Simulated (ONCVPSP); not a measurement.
**Fluorine: generating and testing an ONCV potential**

Aim: build the potential from the settings below, then test how well it stands in for the atom: other configurations, scattering, ghost states and the plane-wave cutoff that it needs.

Method: ONCVPSP 4.0.1.1 (patched build), PBE, scalar-relativistic.

## (1) The atom and the settings

The settings as typed:

| Quantity | Value |
| --- | --- |
| element | fluorine (F, Z = 9) |
| type | optimised norm-conserving Vanderbilt (ONCV) |
| frozen core | [He] |
| valence charge | 7 |
| reference configuration | 2s1.75 2p5.25 |
| partial waves | 2s: rc 0.70 bohr, ncon 5, nbas 10, qcut 7.8 1/bohr, 2 projectors, debl 4 Ha; 2p: rc 1.15 bohr, ncon 4, nbas 8, qcut 13.8 1/bohr, 2 projectors, debl 1.2 Ha; d scattering state at 0.07 Ha: rc 1.20 bohr, ncon 4, nbas 7, qcut 8.8 1/bohr, 1 projector |
| local potential | polynomial inside 0.45 bohr (lpopt 5, dvloc0 2 Ha) |
| core correction | Teter function fitted to the true core (icmod 2), fcfact 0.55 |

An earlier all-electron run gives the scale for the radii.

All-electron outer shells of the reference configuration (PBE, scalar-relativistic, ld1.x):

```tsv
shell	level (eV)	outermost node (bohr)	outermost maximum (bohr)
1s	-663.53	–	0.11
2s	-30.02	0.24	0.76
2p	-11.22	–	0.71
```

## (2) Generation

The input, F.dat:

```
# ATOM AND REFERENCE CONFIGURATION
# atsym  z   nc   nv     iexc    psfile
  F 9.00    1    2        4      upf
#
#   n    l    f
    1    0    2.00
    2    0    1.75
    2    1    5.25
#
# PSEUDOPOTENTIAL AND OPTIMIZATION
# lmax
    2
#
#   l,   rc,      ep,       ncon, nbas, qcut
    0    0.70    0.00    5   10    7.80
    1    1.15    0.00    4    8   13.80
    2    1.20    0.07    4    7    8.80
#
# LOCAL POTENTIAL
# lloc, lpopt,  rc(5),   dvloc0
    4    5    0.45    2.00
#
# VANDERBILT-KLEINMAN-BYLANDER PROJECTORs
# l, nproj, debl
    0    2    4.00
    1    2    1.20
    2    1    3.20
#
# MODEL CORE CHARGE
# icmod, fcfact, rcfact
    2    0.55    1.20
#
# LOG DERIVATIVE ANALYSIS
# epsh1, epsh2, depsh
   -3.00    5.00    0.02
#
# OUTPUT GRID
# rlmax, drl
    6.00    0.01
#
# TEST CONFIGURATIONS
# ncnf
    4
# nvcnf
#   n    l    f
    2
    2    0    2.00
    2    1    5.00
#
    2
    2    0    2.00
    2    1    4.00
#
    2
    2    0    2.00
    2    1    3.00
#
    2
    2    0    2.00
    2    1    2.00
#
```

Command:

```console
$ oncvpsp.x < F.dat > F.out
```

The output, F.out (without the consistency checks and plot data):

```text
ONCVPSP  (Optimized Norm-Conservinng Vanderbilt PSeudopotential)
scalar-relativistic version 4.0.1.1, modified

#   n    l    f        energy (Ha)
    1    0    2.00    -2.4384434E+01
    2    0    1.75    -1.1032802E+00
    2    1    5.25    -4.1236189E-01

Reference configufation results
  iterations    19
  all-electron total energy (Ha)   -9.95716926D+01

Begin loop to  construct optimized pseudo wave functions
and semi-local pseudopoentials for all angular momenta

   Wellstate for l =  0  n =  4
     eigenvalue =   2.8967
     asymptotic potential =   3.3967
     half-point radius =  2.6033

Calculating optimized projector #   1

 for l=   0

    Fraction of norm inside rc  0.270687
    Optimizing pswf for qcut=   7.77 a_B^-1,  ecut=  30.22 Ha
    Residual kinetic energy error=  1.95D-02 Ha

    Energy error per electron        Cutoff
         Ha          eV             Ha
         0.01000     0.27211       36.90
         0.00100     0.02721      317.46
         0.00010     0.00272      576.38
         0.00001     0.00027      643.21

Calculating optimized projector #   2

 for l=   0

    Fraction of norm inside rc  0.044677
    Optimizing pswf for qcut=   7.77 a_B^-1,  ecut=  30.22 Ha
    Residual kinetic energy error=  7.51D-03 Ha

    Energy error per electron        Cutoff
         Ha          eV             Ha
         0.01000     0.27211       27.61
         0.00100     0.02721       99.75
         0.00010     0.00272      677.90
         0.00001     0.00027      788.73

   Wellstate for l =  1  n =  3
     eigenvalue =   0.7876
     asymptotic potential =   1.2876
     half-point radius =  3.1200

Calculating optimized projector #   1

 for l=   1

    Fraction of norm inside rc  0.623672
    Optimizing pswf for qcut=  13.80 a_B^-1,  ecut=  95.16 Ha
    Residual kinetic energy error=  2.53D-08 Ha

    Energy error per electron        Cutoff
         Ha          eV             Ha
         0.01000     0.27211       42.98
         0.00100     0.02721       56.69
         0.00010     0.00272       68.05
         0.00001     0.00027       77.28

Calculating optimized projector #   2

 for l=   1

    Fraction of norm inside rc  0.122483
    Optimizing pswf for qcut=  13.80 a_B^-1,  ecut=  95.16 Ha
    Residual kinetic energy error=  2.28D-08 Ha

    Energy error per electron        Cutoff
         Ha          eV             Ha
         0.01000     0.27211       37.64
         0.00100     0.02721       52.99
         0.00010     0.00272       65.94
         0.00001     0.00027       76.21

   Wellstate for l =  2  n =  3
     eigenvalue =   0.0700
     asymptotic potential =   0.5700
     half-point radius = 29.8179

Calculating optimized projector #   1

 for l=   2

    Fraction of norm inside rc  0.000014
    Optimizing pswf for qcut=   8.81 a_B^-1,  ecut=  38.84 Ha
    Residual kinetic energy error=  1.27D-09 Ha

    Energy error per electron        Cutoff
         Ha          eV             Ha
         0.01000     0.27211        0.04
         0.00100     0.02721        0.25
         0.00010     0.00272        0.66
         0.00001     0.00027        3.00

Construct Vanderbilt / Kleinmman-Bylander projectors

B matrix Hermiticity error, ll=   0
   1   2   -2.5123E-04

  Orthonormal projector coefficients  6.7367E+01  1.3096E+01

B matrix Hermiticity error, ll=   1
   1   2    7.2176E-05

  Orthonormal projector coefficients -3.2519E+00 -2.0393E+00

Model core correction analysis
  based on d2Exc/dn_idn_j

d2excae - all-electron derivatives

   -5.505956D-02   -4.697836D-02
   -4.698005D-02   -4.529624D-02

d2excps - pseudofunction derivatives with no core correction

   -5.335215D-02   -4.868799D-02
   -4.868884D-02   -4.709562D-02

rms 2nd derivative error    1.731751E-03

amplitude prefactor, scale prefactor
    8.0886    1.2619

d2excps - pseudofunction derivatives with core correction

   -5.349554D-02   -4.866453D-02
   -4.866580D-02   -4.706603D-02

rms 2nd derivative error    1.678039E-03

Pseudoatom total energy  -23.909094

Diagnostic tests using Vanderbilt-Kleinman-Bylander pseudopotentials
  1 or more projectors used as specified by nproj input data

   l    rcore       rmatch      e in        delta e   norm test  slope test

   0   0.7004018   0.7216675  -1.1032802  -0.0000292   1.0000651   0.9999440
   0   0.7004018   0.7216675   2.8967198   0.0000647   1.0003298   1.0003298

   1   1.1507464   1.1856856  -0.4123619  -0.0000078   1.0000508   1.0000655
   1   1.1507464   1.1856856   0.7876381  -0.0000045   1.0001382   1.0001382

   2   1.2071562   1.2438081   0.0700000   0.0000171   1.0000011   1.0000011

 Testing for bound ghosts
   n   l    E NL Schr. Eq   E Basis Diag.   E Cutoff

   1   0       -1.103309       -0.988514    907.94

   2   1       -0.412370       -0.400349    227.99

 Testing for highly-localized positive-energy ghosts
       l    <radius>/rc     E Basis Diag.   E Cutoff

Test configuration 0

   n   l     f        eae           eps        diff
   1   0  2.0000  -24.38443436
   2   0  1.7500   -1.10328018   -1.10330934   -2.92D-05
   2   1  5.2500   -0.41236189   -0.41236973   -7.84D-06

    Total energies and differences
      AE_ref= -9.95716926D+01  AE_tst= -9.95716926D+01  dif=  0.00D+00
      PS_ref= -2.39090937D+01  PS_tst= -2.39090937D+01  dif= -1.07D-14
      PSP excitation error=  1.07D-14

Test configuration 1

   n   l     f        eae           eps        diff
   1   0  2.0000  -24.37853201
   2   0  2.0000   -1.09878951   -1.09896867   -1.79D-04
   2   1  5.0000   -0.40834358   -0.40820880    1.35D-04

    Total energies and differences
      AE_ref= -9.95716926D+01  AE_tst= -9.97443626D+01  dif= -1.73D-01
      PS_ref= -2.39090937D+01  PS_tst= -2.40818063D+01  dif= -1.73D-01
      PSP excitation error=  4.25D-05

Test configuration 2

   n   l     f        eae           eps        diff
   1   0  2.0000  -25.14104769
   2   0  2.0000   -1.74146106   -1.74173920   -2.78D-04
   2   1  4.0000   -1.04032161   -1.03915110    1.17D-03

    Total energies and differences
      AE_ref= -9.95716926D+01  AE_tst= -9.90317940D+01  dif=  5.40D-01
      PS_ref= -2.39090937D+01  PS_tst= -2.33697150D+01  dif=  5.39D-01
      PSP excitation error=  5.20D-04

Test configuration 3

   n   l     f        eae           eps        diff
   1   0  2.0000  -26.10145694
   2   0  2.0000   -2.49865894   -2.49810583    5.53D-04
   2   1  3.0000   -1.80083139   -1.79608881    4.74D-03

    Total energies and differences
      AE_ref= -9.95716926D+01  AE_tst= -9.76211871D+01  dif=  1.95D+00
      PS_ref= -2.39090937D+01  PS_tst= -2.19616941D+01  dif=  1.95D+00
      PSP excitation error=  3.11D-03

Test configuration 4

   n   l     f        eae           eps        diff
   1   0  2.0000  -27.24451375
   2   0  2.0000   -3.35182559   -3.34801995    3.81D-03
   2   1  2.0000   -2.67390524   -2.66042241    1.35D-02

    Total energies and differences
      AE_ref= -9.95716926D+01  AE_tst= -9.53928083D+01  dif=  4.18D+00
      PS_ref= -2.39090937D+01  PS_tst= -1.97417703D+01  dif=  4.17D+00
      PSP excitation error=  1.16D-02
```

Run time: 4.8 s. Hardware: 1 thread of Neoverse-N1, shared host.

All-electron and pseudo partial waves u(r) = r·R(r), from the program's wave files:

```tsv
r (bohr)	2p AE	2p PS	2s AE	2s PS
0.060	0.0592	0.0277	-0.4144	0.0731
0.120	0.1841	0.1067	-0.4227	0.1539
0.180	0.3268	0.2251	-0.2504	0.2369
0.240	0.4637	0.3663	-0.0140	0.3274
0.300	0.5838	0.5124	0.2272	0.4315
0.360	0.6835	0.6473	0.4447	0.5378
0.420	0.7624	0.7593	0.6269	0.6458
0.480	0.8219	0.8424	0.7708	0.7633
0.540	0.8637	0.8964	0.8780	0.8730
0.600	0.8901	0.9248	0.9524	0.9518
0.660	0.9035	0.9332	0.9985	0.9984
0.720	0.9062	0.9279	1.0213	1.0212
0.780	0.9004	0.9140	1.0253	1.0252
0.840	0.8878	0.8950	1.0146	1.0145
0.900	0.8700	0.8732	0.9926	0.9925
0.960	0.8483	0.8493	0.9622	0.9622
1.020	0.8237	0.8239	0.9258	0.9258
1.080	0.7971	0.7971	0.8854	0.8853
1.140	0.7691	0.7691	0.8423	0.8423
1.200	0.7404	0.7403	0.7979	0.7979
1.260	0.7113	0.7112	0.7531	0.7530
1.320	0.6821	0.6821	0.7086	0.7085
1.380	0.6532	0.6532	0.6649	0.6648
1.440	0.6248	0.6247	0.6224	0.6224
1.500	0.5969	0.5969	0.5815	0.5814
1.560	0.5698	0.5697	0.5423	0.5423
```

Densities times 4π (e/bohr³); a dash where the program caps the true core:

```tsv
r (bohr)	pseudo valence	true core	model core
0.060	3.716	–	154.5
0.180	11.23	–	87.86
0.300	18.93	29.59	26.52
0.420	21.3	4.042	3.433
0.540	19.04	0.5768	0.08663
0.660	14.5	0.08419	0.003189
0.780	10.23	0.01259	0.0002027
0.900	7.071	0.001912	0.0001524
1.020	4.867	0.0002951	3.081e-07
1.140	3.345	4.642e-05	1.056e-05
1.260	2.298	7.415e-06	0
1.380	1.583	1.163e-06	0
1.500	1.094	2e-07	0
```

## (3) The configuration tests of the same run

Energies count from the reference configuration 2s1.75 2p5.25; the error is all-electron less pseudo.

| valence configuration | charge | ΔE all-electron (eV) | error AE − PS (meV) |
| --- | --- | --- | --- |
| 2s2 2p5 | 0 | -4.699 | +1.2 |
| 2s2 2p4 | +1 | 14.691 | +14 |
| 2s2 2p3 | +2 | 53.076 | +85 |
| 2s2 2p2 | +3 | 113.714 | +316 |

## (4) Logarithmic derivatives

Taken from the files of the generation run. The phase is arctan(r·R′/R) of the radial function R, unwrapped, with energies in Ha. A pole is an energy at which the radial function vanishes at the test radius. The pseudo phase is shifted by a multiple of π to meet the all-electron one at the reference energy. Levels narrower than the energy grid can be missing from the poles. The last column is the largest difference on the grid between −0.5 and +0.5 Ha.

| channel | radius (bohr) | reference (Ha) | poles AE | poles PS | window around the reference with phases within 0.05 rad (Ha) | largest difference near zero (rad) |
| --- | --- | --- | --- | --- | --- | --- |
| s | 0.71 | -1.10 | none | none | the whole range | 0.000 |
| p | 1.16 | -0.41 | 1.15 | 1.15 | the whole range | 0.000 |
| d | 1.22 | 0.07 | none | none | the whole range | 0.000 |

Phases (rad) along the scan:

```tsv
E (Ha)	s AE	s PS	d AE	d PS
-2.98	-0.164	-0.165	1.196	1.196
-2.54	-0.297	-0.297	1.170	1.171
-2.10	-0.425	-0.425	1.140	1.140
-1.66	-0.545	-0.545	1.103	1.103
-1.22	-0.655	-0.655	1.058	1.058
-0.78	-0.753	-0.753	1.000	1.000
-0.34	-0.841	-0.841	0.925	0.925
0.10	-0.918	-0.918	0.824	0.824
0.54	-0.986	-0.986	0.685	0.685
0.98	-1.046	-1.046	0.488	0.489
1.42	-1.099	-1.099	0.217	0.218
1.86	-1.146	-1.146	-0.121	-0.120
2.30	-1.187	-1.187	-0.467	-0.465
2.74	-1.225	-1.225	-0.752	-0.749
3.18	-1.258	-1.258	-0.961	-0.958
3.62	-1.288	-1.288	-1.110	-1.107
4.06	-1.316	-1.316	-1.218	-1.215
4.50	-1.341	-1.341	-1.300	-1.297
4.94	-1.364	-1.364	-1.363	-1.360
```

## (5) Plane-wave cutoff and ghosts

From the same output: the cutoffs (Ha) at which the residual kinetic energy of the hardest occupied pseudo-wave falls to 1 and 0.1 mHa per electron are 317 Ha and 576 Ha.

The program's own ghost test: no bound ghost flagged; no localised positive-energy state flagged.

Cutoff (Ha) at which the first wave of each channel reaches a given error (Ha per electron):

```tsv
error	s	p	d
1.0e-02	36.9	43.0	0.0
3.2e-03	96.5	49.9	0.1
1.0e-03	317.5	56.7	0.3
3.2e-04	521.7	62.6	0.4
1.0e-04	576.4	68.0	0.7
3.2e-05	615.2	72.6	1.3
1.0e-05	643.2	77.3	3.0
```

## (6) Outcome

| quantity | value |
| --- | --- |
| cutoffs for 1 and 0.1 mHa per electron, occupied waves | 317 Ha and 576 Ha |
| bound ghosts | none found |
| GHOST(+) flags | none at low energy |
| largest test error (AE − PS) | +316 meV, for 2s2 2p2 |
| largest phase difference near zero energy, channels read | 0.000 rad |
| rms error of d²Exc/dn², without and with the model core | 1.73 and 1.68 mHa |

In words: The worst unpolarised test, 2s2 2p2, is off by 316 meV on 113.7 eV; by total energies transferability rates as fair for so large an energy. That test lies far up in energy; among those under 40 eV, nearer to bonding, the largest error is 14 meV. By its cutoff, 317 Ha for the looser tolerance, it is very hard. At the looser tolerance the 2s wave is the slowest; 2p needs 57 Ha. The program's ghost test flags no bound state. Near zero energy the phases of the channels with partial waves agree within 0.001 rad.
